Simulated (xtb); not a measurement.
# BSiH5O2 (SMILES OB(O)[SiH3]) at GFN0-xTB

What is the vertical singlet–triplet gap of BSiH5O2 at GFN0-xTB? 

The results are computed with xtb 6.7.1.

1 further run of the same task is left out (it didn't finish).

### Step 1. Starting point

BSiH5O2 has 9 atoms, charge 0, and is taken as a singlet. As SMILES, `OB(O)[SiH3]`. Geometry: optimised at GFN2-xTB. This is one conformer, not always the lowest.

Bond lengths: O1–B2 1.367 Å, B2–O3 1.349 Å, B2–Si4 1.975 Å, O1–H5 0.955 Å, O3–H6 0.960 Å, Si4–H7 1.477 Å, Si4–H8 1.465 Å, Si4–H9 1.473 Å. Some angles: O1–B2–O3 115.9°, O1–B2–Si4 126.0°, O3–B2–Si4 118.1°, B2–O1–H5 117.9°, B2–O3–H6 115.1°, B2–Si4–H7 112.3°, B2–Si4–H8 115.2°, B2–Si4–H9 112.9°, H7–Si4–H8 106.0°, H7–Si4–H9 103.6°.

### Step 2. Energy and gradient at GFN0-xTB

.CHRG reads:

```
0
```

.UHF reads:

```
0
```

struc.tmol reads:

```
$coord
      0.403626602959      2.611658196017     -2.156649939729  o
      0.948963768003      0.872505449001     -0.326355701723  b
      3.258870496440      1.060816657320      0.736898702298  o
     -1.334127746725     -1.817840942845      0.889815340303  si
     -1.215736405017      2.525467787472     -2.947481425624  h
      4.291057802971      2.409835445907      0.099059443453  h
     -3.011127401501     -2.774420307131     -1.125955516836  h
     -0.072489894141     -4.041613954521      1.949233600290  h
     -3.101569693826     -0.934110520664      2.849121180837  h
$end
```

Run with:

```console
$ xtb struc.tmol --gfn 0 --grad | tee out.txt
```

The program printed (excerpt; [...] marks lines left out):

```text
* xtb version 6.7.1
[...]
          :  # basis functions                  32          :
[...]
          :  # electrons                        24          :
[...]
 Zeroth order Hamiltonian       ...        0 min,  0.000 sec ( 11.211%)
[...]
         ::                     SUMMARY                     ::
         :::::::::::::::::::::::::::::::::::::::::::::::::::::
         :: total energy             -12.490019153053 Eh    ::
         :: gradient norm              0.017024930954 Eh/a0 ::
         :: HOMO-LUMO gap              3.397324743454 eV    ::
         ::.................................................::
         :: H0 energy                -12.494681775614 Eh    ::
         :: repulsion energy           0.110203814692 Eh    ::
         :: electrostat energy        -0.085588318354 Eh    ::
         :: -> Gsolv                   0.000000000000 Eh    ::
         ::    -> Gsasa                0.000000000000 Eh    ::
         ::    -> Gshift               0.000000000000 Eh    ::
         :: dispersion energy         -0.001732235879 Eh    ::
         :: short-range corr.         -0.018220637898 Eh    ::
         :: add. restraining           0.000000000000 Eh    ::
         :: total charge               0.000000000000 e     ::
         :::::::::::::::::::::::::::::::::::::::::::::::::::::
[...]
        12        2.0000           -0.3837109             -10.4413 (HOMO)
        13                         -0.2588615              -7.0440 (LUMO)
[...]
     #   Z          covCN         q      C6AA      α(0)
     1   8 o        1.593    -0.487    22.490     6.413
     2   5 b        2.510     0.098    35.598    10.016
     3   8 o        1.594    -0.492    22.599     6.428
     4  14 si       3.683     0.482   138.060    21.725
     5   1 h        0.806     0.281     0.781     1.388
     6   1 h        0.805     0.340     0.612     1.229
     7   1 h        0.914    -0.082     4.976     3.489
     8   1 h        0.918    -0.066     4.497     3.317
     9   1 h        0.916    -0.074     4.738     3.405
[...]
     #   Z sym  total        # sym  WBO       # sym  WBO       # sym  WBO
 ---------------------------------------------------------------------------
     1   8 o    2.186 --     2 b    1.100     5 h    0.972
     2   5 b    3.188 --     3 o    1.138     1 o    1.100     4 si   0.909
     3   8 o    2.200 --     2 b    1.138     6 h    0.970
     4  14 si   3.693 --     2 b    0.909     8 h    0.896     9 h    0.895
                             7 h    0.893
     5   1 h    0.991 --     1 o    0.972
     6   1 h    0.993 --     3 o    0.970
     7   1 h    0.906 --     4 si   0.893
     8   1 h    0.911 --     4 si   0.896
     9   1 h    0.909 --     4 si   0.895
 ---------------------------------------------------------------------------
[...]
          | TOTAL ENERGY              -12.490019153053 Eh   |
          | GRADIENT NORM               0.017024930954 Eh/α |
          | HOMO-LUMO GAP               3.397324743454 eV   |
           -------------------------------------------------
[...]
```

Standard error:

```text
normal termination of xtb
```

It took 0.034 s on 1 thread of Intel Xeon Platinum 8559C (Emerald Rapids), shared host.

### Step 3. The triplet, same level

in.coord reads:

```
$coord angs
     0.2135900     1.3820300    -1.1412500  O
     0.5021700     0.4617100    -0.1727000  B
     1.7245200     0.5613600     0.3899500  O
    -0.7059900    -0.9619600     0.4708700  Si
    -0.6433400     1.3364200    -1.5597400  H
     2.2707300     1.2752300     0.0524200  H
    -1.5934200    -1.4681600    -0.5958300  H
    -0.0383600    -2.1387300     1.0314900  H
    -1.6412800    -0.4943100     1.5076900  H
$end
```

Run with:

```console
$ xtb in.coord --grad --chrg 0 --uhf 2 --gfn0 > in.out
```

The program printed (excerpt; [...] marks lines left out):

```text
* xtb version 6.7.1
[...]
          :  # basis functions                  32          :
[...]
          :  # electrons                        24          :
[...]
 Zeroth order Hamiltonian       ...        0 min,  0.000 sec ( 11.142%)
[...]
         ::                     SUMMARY                     ::
         :::::::::::::::::::::::::::::::::::::::::::::::::::::
         :: total energy             -12.365169807164 Eh    ::
         :: gradient norm              0.053474511806 Eh/a0 ::
         :: HOMO-LUMO gap              0.555329446665 eV    ::
         ::.................................................::
         :: H0 energy                -12.369832429728 Eh    ::
         :: repulsion energy           0.110203814695 Eh    ::
         :: electrostat energy        -0.085588318355 Eh    ::
         :: -> Gsolv                   0.000000000000 Eh    ::
         ::    -> Gsasa                0.000000000000 Eh    ::
         ::    -> Gshift               0.000000000000 Eh    ::
         :: dispersion energy         -0.001732235879 Eh    ::
         :: short-range corr.         -0.018220637898 Eh    ::
         :: add. restraining           0.000000000000 Eh    ::
         :: total charge              -0.000000000000 e     ::
         :::::::::::::::::::::::::::::::::::::::::::::::::::::
[...]
        13        1.0000           -0.2588615              -7.0440 (HOMO)
        14        0.0000           -0.2384535              -6.4886 (LUMO)
[...]
     #   Z          covCN         q      C6AA      α(0)
     1   8 O        1.593    -0.487    22.490     6.413
     2   5 B        2.510     0.098    35.598    10.016
     3   8 O        1.594    -0.492    22.599     6.428
     4  14 Si       3.683     0.482   138.060    21.725
     5   1 H        0.806     0.281     0.781     1.388
     6   1 H        0.805     0.340     0.612     1.229
     7   1 H        0.914    -0.082     4.976     3.489
     8   1 H        0.918    -0.066     4.497     3.317
     9   1 H        0.916    -0.074     4.738     3.405
[...]
          | TOTAL ENERGY              -12.365169807164 Eh   |
          | GRADIENT NORM               0.053474511806 Eh/α |
          | HOMO-LUMO GAP               0.555329446665 eV   |
           -------------------------------------------------
[...]
```

Standard error:

```text
normal termination of xtb
```

Wall time 0.03 s (1 thread of Intel Xeon Platinum 8559C (Emerald Rapids), shared host).

### Step 4. Outcome

At GFN0-xTB:

| quantity | value |
| --- | --- |
| singlet: total energy | -12.49002 Eh |
| singlet: dipole moment | 3.25 D |
| singlet: HOMO energy | -10.44 eV |
| singlet: LUMO energy | -7.04 eV |
| singlet: HOMO–LUMO gap | 3.40 eV |
| singlet: dispersion energy | -4.55 kJ/mol |
| singlet: largest force on an atom | 0.534 eV/Å |
| singlet: mean polarisability (D4 model) | 57.4 bohr³ |
| triplet: total energy | -12.36517 Eh |
| triplet: dipole moment | 4.69 D |
| triplet: HOMO energy (partly filled) | -7.04 eV |
| triplet: LUMO energy | -6.49 eV |
| triplet: dispersion energy | -4.55 kJ/mol |
| triplet: largest force on an atom | 1.407 eV/Å |
| triplet: mean polarisability (D4 model) | 57.4 bohr³ |
| vertical energy of the triplet above the singlet | 3.397 eV |

**Reading.** The method runs without spin polarisation, so open shells lack the exchange term that lowers high spin: such gaps come out too high and can have the wrong sign. The largest force (singlet) is 0.53 eV/Å: the shape isn't a stationary point for this species at this level. At this shape the triplet lies 3.40 eV (78 kcal/mol) above the singlet.
